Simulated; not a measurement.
**The first electron to leave Lv**

Aim: remove one electron from each of the outer sub-shells of Lv ([Rn] 5f14 6d10 7s2 7p4) in turn, let the ion relax, and find the cheapest removal. The parent's configuration is the lowest that an earlier search found at this level.

Program: a radial shooting solver on a logarithmic mesh, Libxc functionals. Level of theory: scalar-relativistic Kohn-Sham, BLYP, spin-polarised, spherical densities, finite nucleus; open shells are filled with parallel spins first. These are calculated values, not measurements, unless marked.

1 further run of the same task is left out (set aside as unsound or not needed).

## Step 1: The atom as given

- element: livermorium (Z = 116)
- charge: 0
- electrons: 116
- configuration: [Rn] 5f14 6d10 7s2 7p4
- nuclear rms radius: 6.1226 fm

The outer shells:

Lv
```
[Rn] core
5f [↑↓][↑↓][↑↓][↑↓][↑↓][↑↓][↑↓]
6d [↑↓][↑↓][↑↓][↑↓][↑↓]
7s [↑↓]
7p [↑↓][↑ ][↑ ]
```

In the logs a row gives level, spin channel, occupation and eigenvalue; Etot, Ekin, Encl (electron-nucleus), Eh (Hartree) and Exc are energies, all in hartree; err is the last residual, it the number of iterations.

## Step 2: The parent, Lv

Input:

```text
Z 116
configuration [Rn] 5f14 6d10 7s2 7p4
relativity scalar-relativistic
functional b88,lyp
spin polarised
nucleus finite rms 6.1226 fm
c 137.035999084
```

What it wrote:

```text
1s      1   1.0000       -7791.25752562
2s      1   1.0000       -1615.74531570
2p      1   3.0000       -1180.33510311
3s      1   1.0000        -437.14436129
3p      1   3.0000        -321.60510588
3d      1   5.0000        -256.72888702
4s      1   1.0000        -127.42712795
4p      1   3.0000         -90.11344448
4d      1   5.0000         -65.47975998
4f      1   7.0000         -43.31316764
5s      1   1.0000         -34.49257472
5p      1   3.0000         -21.95010012
5d      1   5.0000         -12.84614914
5f      1   7.0000          -4.61112973
6s      1   1.0000          -7.01075190
6p      1   3.0000          -3.45892910
6d      1   5.0000          -0.96265048
7s      1   1.0000          -0.79144054
7p      1   3.0000          -0.19897704
1s      2   1.0000       -7791.25683529
2s      2   1.0000       -1615.74499912
2p      2   3.0000       -1180.33464762
3s      2   1.0000        -437.14395429
3p      2   3.0000        -321.60470799
3d      2   5.0000        -256.72853414
4s      2   1.0000        -127.42658968
4p      2   3.0000         -90.11289561
4d      2   5.0000         -65.47919014
4f      2   7.0000         -43.31262488
5s      2   1.0000         -34.49154963
5p      2   3.0000         -21.94916796
5d      2   5.0000         -12.84499994
5f      2   7.0000          -4.60956394
6s      2   1.0000          -7.00814984
6p      2   3.0000          -3.45655764
6d      2   5.0000          -0.95508031
7s      2   1.0000          -0.76901418
7p      2   1.0000          -0.16857285
Etot -51646.973971821564
Ekin 70719.51455757121
Encl -139740.74379535514
Eh 18106.906941175075
Exc -732.6516752127063
err 1.5463630073700744e-08
it 14
```

The top filled level is 7p down, -4.587 eV.

Sizes of the orbitals, from the radial functions (bohr):

```
  level  occupation  energy (eV)    <r>  outermost maximum (interpolated)  90 % within  nodes
  6p up           3      -94.122  1.050                             0.973         1.49      4
6p down           3      -94.058  1.050                             0.973         1.49      4
  6d up           5      -26.195  1.410                              1.22         2.07      3
6d down           5      -25.989  1.402                              1.21         2.06      3
  7s up           1      -21.536  1.964                              1.74         2.82      6
7s down           1      -20.926  1.951                              1.73         2.80      6
  7p up           3       -5.414  3.032                              2.50         4.53      5
7p down           1       -4.587  3.099                              2.50         4.69      5
```

The radial density on a logarithmic grid:

| r (bohr) | 4πr²ρ (e/bohr) |
| --- | --- |
| 0.000508 | 44.83 |
| 0.000822 | 71.65 |
| 0.00133 | 107.9 |
| 0.00215 | 149.3 |
| 0.00347 | 182.1 |
| 0.00560 | 185.7 |
| 0.00906 | 160.5 |
| 0.0146 | 165.5 |
| 0.0237 | 233.1 |
| 0.0382 | 224.3 |
| 0.0618 | 206.6 |
| 0.0998 | 233.2 |
| 0.161 | 175.2 |
| 0.261 | 148.3 |
| 0.421 | 83.21 |
| 0.681 | 52.21 |
| 1.10 | 23.01 |
| 1.78 | 7.927 |
| 2.87 | 2.250 |
| 4.64 | 0.4030 |

## Step 3: Remove 7p: [Rn] 5f14 6d10 7s2 7p3

Input:

```text
Z 116
configuration [Rn] 5f14 6d10 7s2 7p3
relativity scalar-relativistic
functional b88,lyp
spin polarised
nucleus finite rms 6.1226 fm
c 137.035999084
```

What it wrote:

```text
1s      1   1.0000       -7791.54922109
2s      1   1.0000       -1616.03617454
2p      1   3.0000       -1180.62600025
3s      1   1.0000        -437.43504235
3p      1   3.0000        -321.89578196
3d      1   5.0000        -257.01950542
4s      1   1.0000        -127.71780606
4p      1   3.0000         -90.40411488
4d      1   5.0000         -65.77042178
4f      1   7.0000         -43.60382131
5s      1   1.0000         -34.78330547
5p      1   3.0000         -22.24076157
5d      1   5.0000         -13.13683260
5f      1   7.0000          -4.90186404
6s      1   1.0000          -7.30161142
6p      1   3.0000          -3.74955348
6d      1   5.0000          -1.25314895
7s      1   1.0000          -1.07899830
7p      1   3.0000          -0.45922066
1s      2   1.0000       -7791.54801554
2s      2   1.0000       -1616.03561533
2p      2   3.0000       -1180.62519977
3s      2   1.0000        -437.43432924
3p      2   3.0000        -321.89508482
3d      2   5.0000        -257.01888468
4s      2   1.0000        -127.71686111
4p      2   3.0000         -90.40315185
4d      2   5.0000         -65.76942108
4f      2   7.0000         -43.60286819
5s      2   1.0000         -34.78150623
5p      2   3.0000         -22.23912416
5d      2   5.0000         -13.13481676
5f      2   7.0000          -4.89911795
6s      2   1.0000          -7.29704833
6p      2   3.0000          -3.74528155
6d      2   5.0000          -1.23988183
7s      2   1.0000          -1.04096399
7p      2   0.0000          -0.40732488
Etot -51646.68880558668
Ekin 70719.25108726128
Encl -139706.9700954143
Eh 18073.48136960072
Exc -732.4511670343825
err 1.7642467083220342e-08
it 14
```

E − E(parent) = 7.760 eV.

## Step 4: Remove 7s: [Rn] 5f14 6d10 7s1 7p4

Input:

```text
Z 116
configuration [Rn] 5f14 6d10 7s1 7p4
relativity scalar-relativistic
functional b88,lyp
spin polarised
nucleus finite rms 6.1226 fm
c 137.035999084
```

What it wrote:

```text
1s      1   1.0000       -7791.64132973
2s      1   1.0000       -1616.12588614
2p      1   3.0000       -1180.71538762
3s      1   1.0000        -437.52499639
3p      1   3.0000        -321.98573307
3d      1   5.0000        -257.10934454
4s      1   1.0000        -127.80813538
4p      1   3.0000         -90.49446560
4d      1   5.0000         -65.86076358
4f      1   7.0000         -43.69418062
5s      1   1.0000         -34.87356740
5p      1   3.0000         -22.33090299
5d      1   5.0000         -13.22680886
5f      1   7.0000          -4.99154116
6s      1   1.0000          -7.39050967
6p      1   3.0000          -3.83772078
6d      1   5.0000          -1.33478241
7s      1   1.0000          -1.14160202
7p      1   3.0000          -0.49105032
1s      2   1.0000       -7791.63903806
2s      2   1.0000       -1616.12477246
2p      2   3.0000       -1180.71419781
3s      2   1.0000        -437.52382137
3p      2   3.0000        -321.98458942
3d      2   5.0000        -257.10827241
4s      2   1.0000        -127.80658123
4p      2   3.0000         -90.49277634
4d      2   5.0000         -65.85896463
4f      2   7.0000         -43.69247484
5s      2   1.0000         -34.87092355
5p      2   3.0000         -22.32819394
5d      2   5.0000         -13.22333563
5f      2   7.0000          -4.98711824
6s      2   1.0000          -7.38418862
6p      2   3.0000          -3.82902108
6d      2   5.0000          -1.31114482
7s      2   0.0000          -1.09278125
7p      2   1.0000          -0.44232479
Etot -51646.04713703982
Ekin 70717.77795621038
Encl -139695.04492550605
Eh 18063.533132744407
Exc -732.3133004885611
err 1.2156361911316437e-08
it 14
```

E − E(parent) = 25.220 eV.

## Step 5: Remove 6d: [Rn] 5f14 6d9 7s2 7p4

Input:

```text
Z 116
configuration [Rn] 5f14 6d9 7s2 7p4
relativity scalar-relativistic
functional b88,lyp
spin polarised
nucleus finite rms 6.1226 fm
c 137.035999084
```

What it wrote:

```text
1s      1   1.0000       -7791.73887418
2s      1   1.0000       -1616.23231533
2p      1   3.0000       -1180.82221350
3s      1   1.0000        -437.62862102
3p      1   3.0000        -322.08903165
3d      1   5.0000        -257.21375201
4s      1   1.0000        -127.90976082
4p      1   3.0000         -90.59552404
4d      1   5.0000         -65.96198956
4f      1   7.0000         -43.79534246
5s      1   1.0000         -34.97344780
5p      1   3.0000         -22.42967556
5d      1   5.0000         -13.32497917
5f      1   7.0000          -5.08900312
6s      1   1.0000          -7.48698754
6p      1   3.0000          -3.92548087
6d      1   5.0000          -1.39729313
7s      1   1.0000          -1.16812814
7p      1   3.0000          -0.49812647
1s      2   1.0000       -7791.73793526
2s      2   1.0000       -1616.22980362
2p      2   3.0000       -1180.81954345
3s      2   1.0000        -437.62706135
3p      2   3.0000        -322.08750760
3d      2   5.0000        -257.21163014
4s      2   1.0000        -127.90708269
4p      2   3.0000         -90.59312723
4d      2   5.0000         -65.95925038
4f      2   7.0000         -43.79270384
5s      2   1.0000         -34.96781416
5p      2   3.0000         -22.42462431
5d      2   5.0000         -13.31968944
5f      2   7.0000          -5.08123694
6s      2   1.0000          -7.47128609
6p      2   3.0000          -3.90091969
6d      2   4.0000          -1.36467552
7s      2   1.0000          -1.12729448
7p      2   1.0000          -0.45757925
Etot -51645.81924993688
Ekin 70718.70877818298
Encl -139685.34026010433
Eh 18052.951001640857
Exc -732.138769656384
err 2.222078027954088e-08
it 13
```

E − E(parent) = 31.422 eV.

## Step 6: Remove 6p: [Hg] 5f14 6p5 6d10 7s2 7p4

Input:

```text
Z 116
configuration [Hg] 5f14 6p5 6d10 7s2 7p4
relativity scalar-relativistic
functional b88,lyp
spin polarised
nucleus finite rms 6.1226 fm
c 137.035999084
```

What it wrote:

```text
1s      1   1.0000       -7791.87564401
2s      1   1.0000       -1616.34542761
2p      1   3.0000       -1180.93507205
3s      1   1.0000        -437.73603672
3p      1   3.0000        -322.19638236
3d      1   5.0000        -257.31950190
4s      1   1.0000        -128.01651034
4p      1   3.0000         -90.70216740
4d      1   5.0000         -66.06809830
4f      1   7.0000         -43.90133572
5s      1   1.0000         -35.07734769
5p      1   3.0000         -22.53226689
5d      1   5.0000         -13.42611363
5f      1   7.0000          -5.18602822
6s      1   1.0000          -7.57260111
6p      1   3.0000          -3.98849591
6d      1   5.0000          -1.43071888
7s      1   1.0000          -1.17658152
7p      1   3.0000          -0.49992187
1s      2   1.0000       -7791.87070654
2s      2   1.0000       -1616.34247585
2p      2   3.0000       -1180.93118523
3s      2   1.0000        -437.73288086
3p      2   3.0000        -322.19331455
3d      2   5.0000        -257.31651696
4s      2   1.0000        -128.01208372
4p      2   3.0000         -90.69776228
4d      2   5.0000         -66.06343736
4f      2   7.0000         -43.89690251
5s      2   1.0000         -35.06859811
5p      2   3.0000         -22.52441814
5d      2   5.0000         -13.41647609
5f      2   7.0000          -5.17093579
6s      2   1.0000          -7.54178760
6p      2   2.0000          -3.95418364
6d      2   5.0000          -1.40018257
7s      2   1.0000          -1.14461070
7p      2   1.0000          -0.46234365
Etot -51643.28029742061
Ekin 70715.39284951346
Encl -139669.21740388463
Eh 18042.505549315516
Exc -731.9612923649589
err 1.7346439080492035e-08
it 14
```

E − E(parent) = 100.51 eV.

## Step 7: What came out

```csv
case,final configuration,Δ-SCF (eV),−ε of the level emptied (eV)
remove 7p,[Rn] 5f14 6d10 7s2 7p3,7.760,4.587
remove 7s,[Rn] 5f14 6d10 7s1 7p4,25.220,20.926
remove 6d,[Rn] 5f14 6d9 7s2 7p4,31.422,25.989
remove 6p,[Hg] 5f14 6p5 6d10 7s2 7p4,100.51,94.058
```

What this shows: Removal from 7p costs least (7.760 eV), ahead of 7s (25.220 eV). 7p is also the highest occupied level of the parent.

Timing: 5 timed runs behind this needed 0.35 to 3 s of wall time each (median 0.36 s), on one thread (processor not recorded).
